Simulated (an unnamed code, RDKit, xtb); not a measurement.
# C5H7B: ranking a sample of isomers, part 2 of 2

Which of a sample of isomers of C5H7B is the most stable in the gas at 298.15 K, and what are its properties? The sample is small against all isomers, and the most stable one of this formula need not be in it.

xtb, the unnamed code and PySCF; isolated molecules. Earlier steps stand in the parts before.

**10. c505b at MP2/def2-TZVPP**

Input file input.yaml:

```yaml
crystal:
  periodic: [false, false, false]
  atoms:
    - {symbol: C, position_ang: [-0.445641, 2.155092, -1.619461]}
    - {symbol: C, position_ang: [-0.289200, 1.967490, -0.419715]}
    - {symbol: C, position_ang: [-0.143041, 0.294694, 1.644998]}
    - {symbol: C, position_ang: [-1.078649, -0.741095, 0.997232]}
    - {symbol: C, position_ang: [0.375220, -0.873097, 0.787285]}
    - {symbol: B, position_ang: [-0.095926, 1.720587, 1.071746]}
    - {symbol: H, position_ang: [-0.581369, 2.335107, -2.671180]}
    - {symbol: H, position_ang: [0.095394, 2.675771, 1.790981]}
    - {symbol: H, position_ang: [0.000763, 0.163359, 2.722597]}
    - {symbol: H, position_ang: [-1.576152, -1.429102, 1.687116]}
    - {symbol: H, position_ang: [-1.695540, -0.396211, 0.162003]}
    - {symbol: H, position_ang: [0.916863, -1.655344, 1.327193]}
    - {symbol: H, position_ang: [0.783683, -0.621310, -0.196003]}
basis:
  gaussian: {orbitals: def2-TZVPP}
correlation: {method: mp2, frozen_orbitals: {B: 1, H: 0, C: 1}}
```

On the command line:

```bash
$ dft run input.yaml --threads 2 --pin off --max-ram 4350MiB --events-out events.jsonl --progress --plain --runs-dir runs
```

The program printed:

```text
Warning: RAYON_NUM_THREADS=2 ignored (pool sized by the plan → 2); use --threads N
Functional definition: HF
  name "HF"
  exchange = exact_x
  correlation = 0
1680 factors; integrals over basis functions are off by at most 1.1e-3 eV
mean field evaluation 1: about -5929.9018 eV, gradient 3.9e1 eV
mean field evaluation 2: about -5930.2208 eV, gradient 3.9e1 eV
mean field evaluation 4: about -5934.4087 eV, gradient 5.6e0 eV
mean field evaluation 8: about -5934.5039 eV, gradient 3.9e-1 eV
mean field -5934.50501842 eV, -218.0890368749 hartree, gradient 2.4e-6 eV, S^2 0.000000; 0 other end points of the search recorded, 0 dependent functions left out
6 core orbitals not correlated: weight in the atoms' cores, before any rotation towards them, 1.000 or more for the frozen orbitals, at most 0.000 for the correlated occupied ones
reference -5934.50501842 eV, -218.0890368749 hartree; 15, 15 occupied and 263, 263 virtual orbitals, 1680 factors
second order -24.51783770 eV of doubles, -0.00000000 eV of singles
Total energy: -5959.02285612 eV, -218.9900507915 hartree
```

It took 13 s on 2 threads of Intel Xeon at 2.70GHz, shared host; peak memory 0.8 GiB.

**11. c728a at CCSD(T)/def2-SVP**

Input file input.yaml:

```yaml
basis:
  gaussian:
    orbitals: def2-SVP
crystal:
  periodic: [false, false, false]
  atoms:
    - {symbol: C, position_ang: [-1.574591, 0.909263, -1.615585]}
    - {symbol: C, position_ang: [-1.335874, 0.774521, -0.427433]}
    - {symbol: C, position_ang: [-0.981514, 0.596685, 0.944868]}
    - {symbol: C, position_ang: [-1.883589, 0.825670, 1.937220]}
    - {symbol: C, position_ang: [1.588603, -0.139686, 0.282183]}
    - {symbol: B, position_ang: [0.466765, 0.125323, 1.326128]}
    - {symbol: H, position_ang: [-1.804386, 1.034198, -2.657362]}
    - {symbol: H, position_ang: [-2.910973, 1.149176, 1.734724]}
    - {symbol: H, position_ang: [-1.590963, 0.685935, 2.982257]}
    - {symbol: H, position_ang: [0.691805, 0.022475, 2.514736]}
    - {symbol: H, position_ang: [1.234821, -0.290869, -0.748877]}
    - {symbol: H, position_ang: [2.205470, 0.783620, 0.275236]}
    - {symbol: H, position_ang: [2.281659, -0.943906, 0.574900]}
correlation:
  method: ccsd_t
  frozen_orbitals: {B: 1, H: 0, C: 1}
```

On the command line:

```bash
$ dft run input.yaml --threads 2 --pin off --max-ram 4350MiB --events-out events.jsonl --progress --plain --runs-dir runs
```

The program printed, shortened:

```text
Warning: RAYON_NUM_THREADS=2 ignored (pool sized by the plan → 2); use --threads N
[... 2 set-up lines as earlier in the session ...]
[...]
1240 factors; integrals over basis functions are off by at most 1.3e-3 eV
[...]
mean field -5928.14366126 eV, -217.8552613114 hartree, gradient 8.8e-7 eV, S^2 0.000000; 0 other end points of the search recorded, 0 dependent functions left out; unrestricted orbitals would lower it
6 core orbitals not correlated: weight in the atoms' cores, before any rotation towards them, 1.000 or more for the frozen orbitals, at most 0.000 for the correlated occupied ones
reference -5928.14366126 eV, -217.8552613114 hartree; 15, 15 occupied and 98, 98 virtual orbitals, 1240 factors
second order -20.06267209 eV of doubles, -0.00000000 eV of singles
cycle   1  -20.77462856 eV  change   -7.1e-1 eV  update   1.1e-1
[...]
cycle  10  -21.56739287 eV  change    2.7e-5 eV  update   1.7e-5
perturbative correction -0.87149963 eV, -0.0320270209 hartree
Total energy: -5950.58255377 eV, -218.6798754012 hartree
```

Run time: 18 s. Hardware: 2 threads of Intel Xeon at 2.70GHz, shared host; peak memory 0.71 GiB.

For c728a, c998a, c553a the log finds that unrestricted Hartree-Fock orbitals lie lower, a sign to watch the closed-shell reference there.

**12. Free energies and the winner**

Energies in kcal/mol from c728a; G adds the thermal terms to the CCSD(T)/def2-SVP + MP2/def2-TZVPP - MP2/def2-SVP energy. The columns left of the relaxed level are at the tight-binding geometries.

| label | SMILES | spin | GFN2-xTB | HF/STO-3G | r2SCAN-D4/def2-SVP | r2SCAN-D4/def2-SVP, relaxed | HF/def2-SVP | MP2/def2-SVP | CCSD(T)/def2-SVP + MP2/def2-TZVPP - MP2/def2-SVP | G | share at equilibrium | T1 |
| --- | --- | --- | --- | --- | --- | --- | --- | --- | --- | --- | --- | --- |
| c728a | C#CC(=C)BC | singlet | 0.0 | 0.0 | 0.0 | 0.0 | 0.0 | 0.0 | 0.0 | 0.0 | 89.8 % | 0.012 |
| c814b | C#CBCC=C | singlet | 0.4 | 0.6 | 1.2 | 1.5 | 0.1 | 1.8 | 0.6 | 1.3 | 10.2 % | 0.013 |
| c505b | C#CBC1CC1 | singlet | -7.7 | -9.1 | -1.7 | -0.9 | 2.7 | -1.6 | 1.1 | 4.1 | 0.1 % | 0.012 |
| c998a | BC(=C)C#CC | singlet | -8.2 | 3.3 | 7.0 | 7.1 | 5.0 | 6.7 | 7.8 | 7.1 | < 0.1 % | 0.012 |
| c553a | B/C(C)=C/C#C | singlet | -6.3 | 8.3 | 8.7 | 8.3 | 9.8 | 8.2 | 9.2 | 9.3 | < 0.1 % | 0.012 |

Lowest found: c728a, `C#CC(=C)BC`, a singlet. Bond lengths: C1–C2 1.219 Å, C2–C3 1.428 Å, C3–C4 1.360 Å, C3–B6 1.570 Å, C5–B6 1.555 Å, C1–H7 1.074 Å, C4–H8 1.096 Å, C4–H9 1.094 Å, B6–H10 1.214 Å, C5–H11 1.101 Å, C5–H12 1.110 Å, C5–H13 1.101 Å. Some angles: C1–C2–C3 176.8°, C2–C3–C4 121.0°, C2–C3–B6 120.0°, C4–C3–B6 119.0°, C3–B6–C5 123.6°, C2–C1–H7 178.9°, C3–C4–H8 122.4°, C3–C4–H9 119.9°, C3–B6–H10 115.7°, C5–B6–H10 120.6°.

```xyz
13

C    -1.5746    0.9093   -1.6156
C    -1.3359    0.7745   -0.4274
C    -0.9815    0.5967    0.9449
C    -1.8836    0.8257    1.9372
C     1.5886   -0.1397    0.2822
B     0.4668    0.1253    1.3261
H    -1.8044    1.0342   -2.6574
H    -2.9110    1.1492    1.7347
H    -1.5910    0.6859    2.9823
H     0.6918    0.0225    2.5147
H     1.2348   -0.2909   -0.7489
H     2.2055    0.7836    0.2752
H     2.2817   -0.9439    0.5749
```

**13. Results**

This closing draws on all 2 parts.

| quantity | value |
| --- | --- |
| lowest structure found | C#CC(=C)BC, singlet |
| next finalist | C#CBCC=C, singlet, 1.3 kcal/mol higher in G |
| share at equilibrium, among the finalists | 89.8 % |
| funnel | 18 starts, 15 minima at GFN2-xTB, 16 screening runs, 6 relaxed, 5 ranked |

In words: `C#CC(=C)BC` comes out lowest. Its margin of 1.3 kcal/mol is inside the likely error of CCSD(T)/def2-SVP + MP2/def2-TZVPP - MP2/def2-SVP with harmonic terms (about 1.5 kcal/mol), so the order of the first two is not settled. HF/def2-SVP already puts its bonding pattern lowest among the structures in one piece; GFN2-xTB favours the singlet BC(=C)C#CC; HF/STO-3G favours the singlet C#CBC1CC1 (c505a, not a finalist); r2SCAN-D4/def2-SVP, r2SCAN-D4/def2-SVP, relaxed and MP2/def2-SVP favour the singlet C#CBC1CC1. The search is not exhaustive (a finite list of starts, one conformer a finalist), so a lower isomer can't be ruled out. Only 10 drawn patterns were tried, so whole families of isomers are missing, and the result ranks this sample alone.
